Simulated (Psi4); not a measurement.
# GeSiH5 (SMILES [SiH2][GeH3]) at UB3LYP/6-31G(d) (Cartesian functions)

Aim: the vertical doublet–quartet gap of GeSiH5 at UB3LYP/6-31G* (Cartesian functions), from 2 runs. 

Program for the calculation: Psi4 1.11.

5 further runs of the same task are left out: 4 that didn't finish, 1 set aside as unsound or not needed.

## (1) The system as given

GeSiH5: 7 atoms, total charge 0, spin state doublet. SMILES: `[SiH2][GeH3]`. The shape is that of a PBE0-D4/def2-TZVP optimisation.

Bond lengths: Si1–Ge2 2.370 Å, Si1–H3 1.489 Å, Si1–H4 1.489 Å, Ge2–H5 1.537 Å, Ge2–H6 1.541 Å, Ge2–H7 1.537 Å. Angles: Si1–Ge2–H5 109.6°, Si1–Ge2–H6 112.0°, Si1–Ge2–H7 109.7°, Ge2–Si1–H3 113.4°, Ge2–Si1–H4 113.3°, H5–Ge2–H6 108.4°, H5–Ge2–H7 108.7°, H6–Ge2–H7 108.4°, H3–Si1–H4 109.6°.

## (2) Energy and forces at UB3LYP/6-31G(d) (Cartesian functions)

File input.in:

```
memory 1600 mb

molecule m {
  0 2
  Si    -0.094700    -1.423600    -0.163400
  Ge     0.288700     0.914700    -0.097700
  H      0.173200    -2.103400     1.133900
  H     -1.456400    -1.784700    -0.645400
  H      0.037100     1.517100    -1.489000
  H     -0.633800     1.622900     0.913200
  H      1.746900     1.189100     0.302700
  symmetry c1
  no_reorient
  no_com
}

set basis 6-31G*
set reference uks
set puream false
set e_convergence 1e-09
set d_convergence 1e-08
set scf_type pk
set dft_radial_points 99
set dft_spherical_points 590
set maxiter 100

e_tot = gradient('b3lyp')
print_variables()
```

Run with:

```bash
$ psi4 -i input.in -o input.out -n 1
```

input.out:

```text
[...]
  Running in c1 symmetry.
[...]
  Nuclear repulsion =  161.873842239471173
[...]
  Multiplicity = 2
[...]
  Nalpha       = 26
  Nbeta        = 25
[...]
    Number of basis functions: 64
[...]
   @UKS iter   1: -2367.51967924080600   -1.78109e+00   4.58489e-02 DIIS/ADIIS
[...]
   @UKS iter  13: -2369.21163891321203   -1.36424e-12   2.14488e-09 DIIS
[...]
   @S^2 Observed:                7.522452962E-01
[...]
    Orbital Energies [Eh]
    ---------------------
    Alpha Occupied:
       1A   -398.752977     2A    -66.138138     3A    -49.811702
       4A    -44.336139     5A    -44.335853     6A    -44.335834
       7A     -6.234876     8A     -5.290342     9A     -4.405484
      10A     -4.405171    11A     -4.405110    12A     -3.652638
      13A     -3.647008    14A     -3.646898    15A     -1.209359
      16A     -1.209151    17A     -1.208211    18A     -1.206499
      19A     -1.206423    20A     -0.579862    21A     -0.507215
      22A     -0.367256    23A     -0.351373    24A     -0.340056
      25A     -0.306625    26A     -0.215261
    Alpha Virtual:
[...]
  @UKS Final Energy: -2369.21163891321203
   => Energetics <=
    Nuclear Repulsion Energy =            161.8738422394711733
    One-Electron Energy =               -3620.5166744583639229
    Two-Electron Energy =                1171.3304188481452002
    DFT Exchange-Correlation Energy =     -81.8992255424645919
    Empirical Dispersion Energy =           0.0000000000000000
    VV10 Nonlocal Energy =                  0.0000000000000000
    Total Energy =                      -2369.2116389132120275
[...]
 Multipole Moments:
 ------------------------------------------------------------------------------------
     Multipole            Electronic (a.u.)      Nuclear  (a.u.)        Total (a.u.)
 ------------------------------------------------------------------------------------
 L = 1.  Multiply by 2.5417464519 to convert [e a0] to [Debye]
 Dipole X            :        -14.7038868           14.7013134           -0.0025734
 Dipole Y            :        -18.4631153           18.4834112            0.0202960
 Dipole Z            :          9.8306489           -9.8239302            0.0067187
 Magnitude           :                                                    0.0215334
[...]
  -Total Gradient:
     Atom            X                  Y                   Z
    ------   -----------------  -----------------  -----------------
       1       -0.000878032197     0.003343534829     0.001422246484
       2       -0.000090296132    -0.000469894531    -0.000003311173
       3        0.000355847690     0.000748281575    -0.001069054146
       4        0.001217718414     0.000578841104    -0.000163042853
       5        0.000269629022    -0.001470516648     0.002170526920
       6        0.001490216308    -0.001784766717    -0.001736679948
       7       -0.002364660261    -0.000944554471    -0.000620811635
[...]
```

It took 19 s on 1 thread of Intel Xeon 6975P-C (Granite Rapids), shared host; peak memory 0.83 GiB.

## (3) The quartet at the same level

File geh5si.py:

```python
import psi4

psi4.set_memory('1600 MB')
psi4.set_num_threads(1)
psi4.set_output_file('output.dat', False)

mol = psi4.geometry("""
0 4
Si    -0.094700    -1.423600    -0.163400
Ge     0.288700     0.914700    -0.097700
H      0.173200    -2.103400     1.133900
H     -1.456400    -1.784700    -0.645400
H      0.037100     1.517100    -1.489000
H     -0.633800     1.622900     0.913200
H      1.746900     1.189100     0.302700
symmetry c1
no_reorient
no_com
""")

psi4.set_options({
    'reference': 'uks',
    'puream': False,
    'e_convergence': 1e-09,
    'd_convergence': 1e-08,
    'scf_type': 'pk',
    'dft_radial_points': 99,
    'dft_spherical_points': 590,
    'maxiter': 100,
})

result, w = psi4.gradient('b3lyp/6-31G*', return_wfn=True)
psi4.oeprop(w, 'LOWDIN_CHARGES', 'MAYER_INDICES', 'WIBERG_LOWDIN_INDICES')
print('gradient / Eh bohr^-1')
print(result.np.round(6))
print(f'energy = {w.energy():.10f} Eh')
```

Run with:

```bash
$ python geh5si.py
```

output.dat, cut to the lines that bear on the results:

```text
[...]
  Running in c1 symmetry.
[...]
  Nuclear repulsion =  161.873842239471173
[...]
  Multiplicity = 4
[...]
  Nalpha       = 27
  Nbeta        = 24
[...]
    Number of basis functions: 64
[...]
   @UKS iter   1: -2367.06407936274854   -1.32549e+00   4.65249e-02 ADIIS/DIIS
[...]
   @UKS iter  19: -2368.96221438598923   -6.82121e-12   6.77441e-09 DIIS
[...]
   @S^2 Observed:                3.752422629E+00
[...]
  @UKS Final Energy: -2368.96221438598923
   => Energetics <=
    Nuclear Repulsion Energy =            161.8738422394711733
    One-Electron Energy =               -3619.3106360429055712
    Two-Electron Energy =                1170.3528762094024387
    DFT Exchange-Correlation Energy =     -81.8782967919571831
    Empirical Dispersion Energy =           0.0000000000000000
    VV10 Nonlocal Energy =                  0.0000000000000000
    Total Energy =                      -2368.9622143859892276
[...]
 Multipole Moments:
 ------------------------------------------------------------------------------------
     Multipole            Electronic (a.u.)      Nuclear  (a.u.)        Total (a.u.)
 ------------------------------------------------------------------------------------
 L = 1.  Multiply by 2.5417464519 to convert [e a0] to [Debye]
 Dipole X            :        -14.7680999           14.7013134           -0.0667866
 Dipole Y            :        -18.7499051           18.4834112           -0.2664939
 Dipole Z            :          9.8380984           -9.8239302            0.0141682
 Magnitude           :                                                    0.2751003
[...]
  -Total Gradient:
     Atom            X                  Y                   Z
    ------   -----------------  -----------------  -----------------
       1        0.024029444831     0.103863271757    -0.002782241756
       2       -0.017207816191    -0.106886904585    -0.003871321050
       3       -0.008794374225     0.004431692937    -0.006189564534
       4        0.006167812733     0.002200390753     0.009963081606
       5        0.003863686686    -0.002907069919     0.011295793232
       6        0.003996630414    -0.000007808670    -0.003683667620
       7       -0.012054523217    -0.000692615677    -0.004732598955
[...]
```

On the terminal:

```text
gradient / Eh bohr^-1
[[ 2.40290e-02  1.03863e-01 -2.78200e-03]
 [-1.72080e-02 -1.06887e-01 -3.87100e-03]
 [-8.79400e-03  4.43200e-03 -6.19000e-03]
 [ 6.16800e-03  2.20000e-03  9.96300e-03]
 [ 3.86400e-03 -2.90700e-03  1.12960e-02]
 [ 3.99700e-03 -8.00000e-06 -3.68400e-03]
 [-1.20550e-02 -6.93000e-04 -4.73300e-03]]
energy = -2368.9622143860 Eh
```

Run time: 20 s. Hardware: 1 thread of Intel Xeon 6975P-C (Granite Rapids), shared host; peak memory 0.83 GiB.

## (4) Outcome

Level: UB3LYP/6-31G* (Cartesian functions).

| quantity | value |
| --- | --- |
| doublet: total energy | -2369.21164 Eh |
| doublet: dipole moment | 0.05 D |
| doublet: HOMO energy (highest over α and β) | -5.86 eV |
| doublet: LUMO energy (lowest over α and β) | -2.93 eV |
| doublet: ⟨S²⟩ | 0.752 |
| doublet: largest force on an atom | 0.192 eV/Å |
| quartet: total energy | -2368.96221 Eh |
| quartet: dipole moment | 0.70 D |
| quartet: HOMO energy (highest over α and β) | -1.75 eV |
| quartet: ⟨S²⟩ | 3.752 |
| quartet: largest force on an atom | 5.571 eV/Å |
| vertical energy of the quartet above the doublet | 6.787 eV |

In words: At this shape the quartet lies 6.79 eV (655 kJ/mol) above the doublet.
